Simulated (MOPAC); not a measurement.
# PM6 run of CH2F3Si (SMILES [CH2][Si](F)(F)F)

Aim: a structure relaxation of CH2F3Si. 

The calculation is run with MOPAC 23.2.5.

17 further runs of the same task are left out: 17 set aside as unsound or not needed.

**1. Starting point**

The species is CH2F3Si (7 atoms), meant as a doublet with charge 0. As SMILES, `[CH2][Si](F)(F)F`. All atoms were displaced at random from a relaxed shape. The run starts from this shape.

Bond lengths: C1–Si2 1.811 Å, Si2–F3 1.587 Å, Si2–F4 1.565 Å, Si2–F5 1.587 Å, C1–H6 1.066 Å, C1–H7 1.079 Å. Angles: C1–Si2–F3 110.5°, C1–Si2–F4 113.5°, C1–Si2–F5 110.3°, F3–Si2–F4 106.8°, F3–Si2–F5 108.3°, F4–Si2–F5 107.3°, Si2–C1–H6 123.3°, Si2–C1–H7 123.1°, H6–C1–H7 113.4°.

**2. A structure relaxation at PM6**

File job.mop:

```
GRADIENTS DISP MULLIK CYCLES=300 GNORM=0.05 PM6 AUX(PRECISION=6) T=10M THREADS=1
CH2F3Si charge 0

C     -0.689006     0.415345     0.752102
Si     0.443396    -0.270675    -0.482871
F      0.006402     0.171608    -1.942923
F      0.494766    -1.834754    -0.481795
F      1.920155     0.249625    -0.226264
H     -1.715686     0.623140     0.553275
H     -0.407566     0.587321     1.779234
```

On the command line:

```
$ mopac job.mop
```

job.out:

```text
MOPAC v23.2.5
PM6 CALCULATION RESULTS
[...]
 *  GNORM      - EXIT WHEN GRADIENT NORM DROPS BELOW 0.050
[...]
           Empirical Formula: C H2 Si F3  =     7 atoms
      MOLECULAR POINT GROUP   :   Cs
[...]
 CYCLE:     1 TIME:   0.004 TIME LEFT: 10.00M  GRAD.:    31.064 HEAT: -259.5478
[...]
 CYCLE:    26 TIME:   0.004 TIME LEFT: 10.00M  GRAD.:     0.036 HEAT: -260.2937
[...]
     SCF FIELD WAS ACHIEVED
[...]
                              SUM =       -260.29369 KCAL/MOL = FINAL HEAT OF FORMATION
          TOTAL ENERGY            =      -1640.97080 EV
          ELECTRONIC ENERGY       =      -3707.91797 EV
          CORE-CORE REPULSION     =       2066.94717 EV
          COSMO AREA              =        106.91 SQUARE ANGSTROMS
          COSMO VOLUME            =         93.71 CUBIC ANGSTROMS
          GRADIENT NORM           =          0.03588          =       0.01356 PER ATOM
          IONIZATION POTENTIAL    =         10.442904 EV
          ALPHA SOMO LUMO (EV)    =        -10.443  0.725
          BETA  SOMO LUMO (EV)    =        -12.113 -0.986
          NO. OF ALPHA ELECTRONS  =         16
          NO. OF BETA  ELECTRONS  =         15
          MOLECULAR WEIGHT        =         99.1075         POINT GROUP:  Cs
[...]
                             CARTESIAN COORDINATES
   1    C       -0.680254452     0.380371800     0.743884431
   2   Si        0.450899601    -0.260098468    -0.494002735
   3    F        0.023167485     0.179300218    -1.928786525
   4    F        0.472138378    -1.819282145    -0.450696519
   5    F        1.903451753     0.251325692    -0.242621381
   6    H       -1.714820369     0.606975389     0.527380632
   7    H       -0.380282556     0.560432004     1.766883017
           Empirical Formula: C H2 Si F3  =     7 atoms
      MOLECULAR POINT GROUP   :   Cs
[...]
              NET ATOMIC CHARGES AND DIPOLE CONTRIBUTIONS
  ATOM NO.   TYPE          CHARGE      No. of ELECS.   s-Pop       p-Pop       d-Pop
    1          C          -0.379599        4.3796     1.17298     3.20661
    2         Si           0.803416        3.1966     0.86101     0.91251     1.42306
    3          F          -0.247906        7.2479     1.92797     5.31994
    4          F          -0.245895        7.2459     1.92788     5.31802
    5          F          -0.247707        7.2477     1.92797     5.31974
    6          H           0.158833        0.8412     0.84117
    7          H           0.158858        0.8411     0.84114
 DIPOLE           X         Y         Z       TOTAL
 POINT-CHG.    -1.468     0.830     1.606     2.328
 HYBRID         0.213    -0.112    -0.235     0.337
 SUM           -1.255     0.717     1.371     1.992
[...]
                    (S**2)  =    0.753853
[...]
 * JOB ENDED NORMALLY *
[...]
```

It took 0.08 s on 1 thread of Intel Xeon 6975P-C (Granite Rapids), shared host.

The path in brief:

| step | energy from the first frame kept (eV) | largest force (eV/Å) |
| --- | --- | --- |
| 0 | 0.0000 | 0.6686 |
| 2 | -0.0169 | 0.7996 |
| 4 | -0.0286 | 0.2397 |
| 6 | -0.0308 | 0.0603 |
| 8 | -0.0317 | 0.0450 |
| 10 | -0.0320 | 0.0247 |
| 12 | -0.0323 | 0.0249 |
| 14 | -0.0323 | 0.0075 |
| 16 | -0.0323 | 0.0046 |
| 18 | -0.0323 | 0.0044 |
| 20 | -0.0323 | 0.0020 |
| 22 | -0.0323 | 0.0022 |
| 24 | -0.0323 | 0.0012 |
| 25 | -0.0323 | 0.0010 |

After the run. Bond lengths: C1–Si2 1.795 Å, Si2–F3 1.560 Å, Si2–F4 1.560 Å, Si2–F5 1.560 Å, C1–H6 1.081 Å, C1–H7 1.081 Å. Angles: C1–Si2–F3 111.2°, C1–Si2–F4 110.2°, C1–Si2–F5 111.0°, F3–Si2–F4 108.1°, F3–Si2–F5 108.1°, F4–Si2–F5 108.1°, Si2–C1–H6 122.7°, Si2–C1–H7 122.5°, H6–C1–H7 114.8°.

**3. Summary of results**

At PM6:

```
                  quantity            value
   total energy at the end     -60.30456 Eh
             dipole moment           1.99 D
HOMO energy (over α and β)        -10.44 eV
LUMO energy (over α and β)         -0.99 eV
         heat of formation  -260.3 kcal/mol
                      ⟨S²⟩            0.754
```

In words: At the final geometry: Bond lengths: C1–Si2 1.795 Å, Si2–F3 1.560 Å, Si2–F4 1.560 Å, Si2–F5 1.560 Å, C1–H6 1.081 Å, C1–H7 1.081 Å. Angles: C1–Si2–F3 111.2°, C1–Si2–F4 110.2°, C1–Si2–F5 111.0°, F3–Si2–F4 108.1°, F3–Si2–F5 108.1°, F4–Si2–F5 108.1°, Si2–C1–H6 122.7°, Si2–C1–H7 122.5°, H6–C1–H7 114.8°. The optimisation took 25 steps and changed the energy by -0.032 eV. Mulliken charges run from -0.57 on C1 to +1.09 on Si2.
